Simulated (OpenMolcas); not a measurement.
# Os⁴⁺ among point charges: CASSCF and CASPT2 levels and susceptibility, part 2 of 2

Aim: the splitting of the states of Os⁴⁺ in the field of 5 point charges, its lowest levels with spin-orbit coupling and its magnetic susceptibility.

OpenMolcas 26.06; ANO-RCC-VDZP, DKH2, active space 4 electrons in 5 orbitals (5d), orbitals: per spin and parity. Surroundings: 5 point charges of -1.3 e arranged as a square pyramid (C4v), 1.82 Å from the ion, with the axial distance 1.620 Å.

### 7 CASPT2: IPEA 0.25, imaginary shift 0.1 (closed shells correlated: 4f 5s 5p)

File a.inp:

```
>>> COPY JOB001 $Project.JobIph
&CASPT2
Multistate=5 1 2 3 4 5
NoMult
Frozen=23
IPEA=0.25
Imaginary=0.1
MaxIter=60
WThr=0.0 0.3 0.05
PrWF=0.5
NoMix
>>> COPY JOB002 $Project.JobIph
&CASPT2
Multistate=45 1 2 3 4 5 6 7 8 9 10 11 12 13 14 15 16 17 18 19 20 21 22
23 24 25 26 27 28 29 30 31 32 33 34 35 36 37 38 39 40 41 42 43 44 45
NoMult
Frozen=23
IPEA=0.25
Imaginary=0.1
MaxIter=60
WThr=0.0 0.3 0.05
PrWF=0.5
NoMix
>>> COPY JOB003 $Project.JobIph
&CASPT2
Multistate=50 1 2 3 4 5 6 7 8 9 10 11 12 13 14 15 16 17 18 19 20 21 22
23 24 25 26 27 28 29 30 31 32 33 34 35 36 37 38 39 40 41 42 43 44 45 46
47 48 49 50
NoMult
Frozen=23
IPEA=0.25
Imaginary=0.1
MaxIter=60
WThr=0.0 0.3 0.05
PrWF=0.5
NoMix
```

The log of the run (excerpt; [...] marks lines left out):

```text
[...]
      Active orbitals                            5
[...]
      E2 (Variational):          -0.6799842344
      Total energy:          -17242.8117237892
[...]
::    CASPT2 Root  1     Total energy: -17242.81172379
::    CASPT2 Root  2     Total energy: -17242.76101894
[...]
::    CASPT2 Root 27     Total energy: -17242.62201685
::    CASPT2 Root 28     Total energy: -17242.61409180
::    CASPT2 Root 29     Total energy: -17242.59756767
::    CASPT2 Root 30     Total energy: -17242.59756767
```

This run took 25 s in all on 1 thread, shared host.

SS-CASPT2: lowest energy less the reference's lowest, -0.6800 hartree; reference weights 0.919 to 0.937.

Spin-free states:

```
  state  degeneracy  E (cm-1)  free-ion L (%)
quintet           1         0         D (100)
quintet           1     11128         D (100)
quintet           1     13223         D (100)
triplet           2     15788          H (46)
quintet           2     16643         D (100)
triplet           1     18037          H (61)
triplet           1     18058          H (73)
triplet           1     19757          F (55)
triplet           1     19958          H (45)
triplet           2     20367          F (40)
triplet           1     22069          G (47)
singlet           1     23549          I (65)
triplet           2     24178          P (44)
singlet           2     24200          I (60)
triplet           1     25174          F (58)
singlet           1     25298          G (42)
singlet           1     25704          I (85)
triplet           2     26389          F (35)
singlet           1     27846          G (76)
singlet           1     27932          G (60)
singlet           2     28604          G (53)
triplet           1     28848          H (70)
triplet           1     28906          H (44)
triplet           2     28940          H (48)
```

With spin-orbit coupling:

```json
{"E (cm-1)": "0", "Degeneracy": "1", "2S+1": "5", "g": ""}
{"E (cm-1)": "1890", "Degeneracy": "1", "2S+1": "5", "g": ""}
{"E (cm-1)": "3860", "Degeneracy": "2", "2S+1": "5", "g": "0.00 0.00 1.94"}
{"E (cm-1)": "4850", "Degeneracy": "1", "2S+1": "5", "g": ""}
{"E (cm-1)": "10650", "Degeneracy": "1", "2S+1": "5", "g": ""}
{"E (cm-1)": "12720", "Degeneracy": "2", "2S+1": "5", "g": "0.00 0.00 2.73"}
{"E (cm-1)": "13930", "Degeneracy": "2", "2S+1": "5", "g": "0.00 0.00 4.54"}
{"E (cm-1)": "13930", "Degeneracy": "1", "2S+1": "5", "g": ""}
{"E (cm-1)": "15570", "Degeneracy": "1", "2S+1": "5", "g": ""}
{"E (cm-1)": "15980", "Degeneracy": "1", "2S+1": "5", "g": ""}
{"E (cm-1)": "16000", "Degeneracy": "1", "2S+1": "5", "g": ""}
{"E (cm-1)": "16460", "Degeneracy": "1", "2S+1": "5", "g": ""}
{"E (cm-1)": "17000", "Degeneracy": "1", "2S+1": "3", "g": ""}
{"E (cm-1)": "17530", "Degeneracy": "1", "2S+1": "3", "g": ""}
{"E (cm-1)": "17710", "Degeneracy": "2", "2S+1": "3", "g": "0.00 0.00 1.06"}
{"E (cm-1)": "18170", "Degeneracy": "1", "2S+1": "3", "g": ""}
{"E (cm-1)": "18350", "Degeneracy": "2", "2S+1": "3", "g": "0.00 0.00 1.32"}
{"E (cm-1)": "18770", "Degeneracy": "1", "2S+1": "3", "g": ""}
{"E (cm-1)": "20030", "Degeneracy": "1", "2S+1": "5", "g": ""}
{"E (cm-1)": "20040", "Degeneracy": "2", "2S+1": "5", "g": "0.00 0.00 1.24"}
{"E (cm-1)": "20720", "Degeneracy": "1", "2S+1": "3", "g": ""}
{"E (cm-1)": "21650", "Degeneracy": "2", "2S+1": "3", "g": "0.00 0.00 6.51"}
{"E (cm-1)": "22260", "Degeneracy": "1", "2S+1": "3", "g": ""}
{"E (cm-1)": "22360", "Degeneracy": "1", "2S+1": "3", "g": ""}
```

Powder χT (cm³ K/mol): 0.00 at 2 K, 0.00 at 5 K, 0.01 at 10 K, 0.01 at 20 K, 0.03 at 50 K, 0.07 at 100 K, 0.10 at 150 K, 0.14 at 200 K, 0.17 at 250 K, 0.20 at 300 K.

### 8 The methods side by side

A. CASSCF
B. SS-CASPT2, IPEA 0.25, imaginary shift 0.1 (closed shells correlated: 4f 5s 5p)

```
method  ground state  first state of that spin (cm-1)  first gap with spin-orbit (cm-1)  χT at 300 K
     A       quintet                    quintet 10910                            1665.9         0.23
     B       quintet                    quintet 11130                            1885.6         0.20
```

### 9 Summary of results

This closing draws on all 2 parts.

| quantity | value |
| --- | --- |
| method | SS-CASPT2, IPEA 0.25, imaginary shift 0.1 (closed shells correlated: 4f 5s 5p) |
| spin-free ground state | quintet, 1-fold in its orbital part |
| first state of the same spin within the active space | quintet at 11100 cm⁻¹ |
| lowest level | 1-fold |
| next level | 1885.6 cm⁻¹ |
| χT at 300 K | 0.20 cm³ K/mol |
| effective moment at 300 K | 1.28 μB |

Cost by method:

```
                                                 method  time of its own steps  time with the reference
                                              A. CASSCF                   23 s                     23 s
B. SS-CASPT2, IPEA 0.25, imaginary shift 0.1, +4f 5s 5p                   25 s                     47 s
```

Times are of one thread on a shared host.

**Reading.** The spin-free ground state (quintet) comes to 100 % from free-ion D terms and keeps the highest spin of the shell. χT at 300 K is 0.20, against 3.01 cm³ K/mol for the spin alone, so spin-orbit coupling lowers it. An active space of the d shell alone favours high spin; real ions in strong fields can be low spin. The field of point charges can differ much from that of real complexes. With metal d orbitals alone active, the gaps between spin states are rough; where two lie within a few thousand cm-1, their order is open. Point charges carry no covalency, so the field is a model and not that of real ligands.
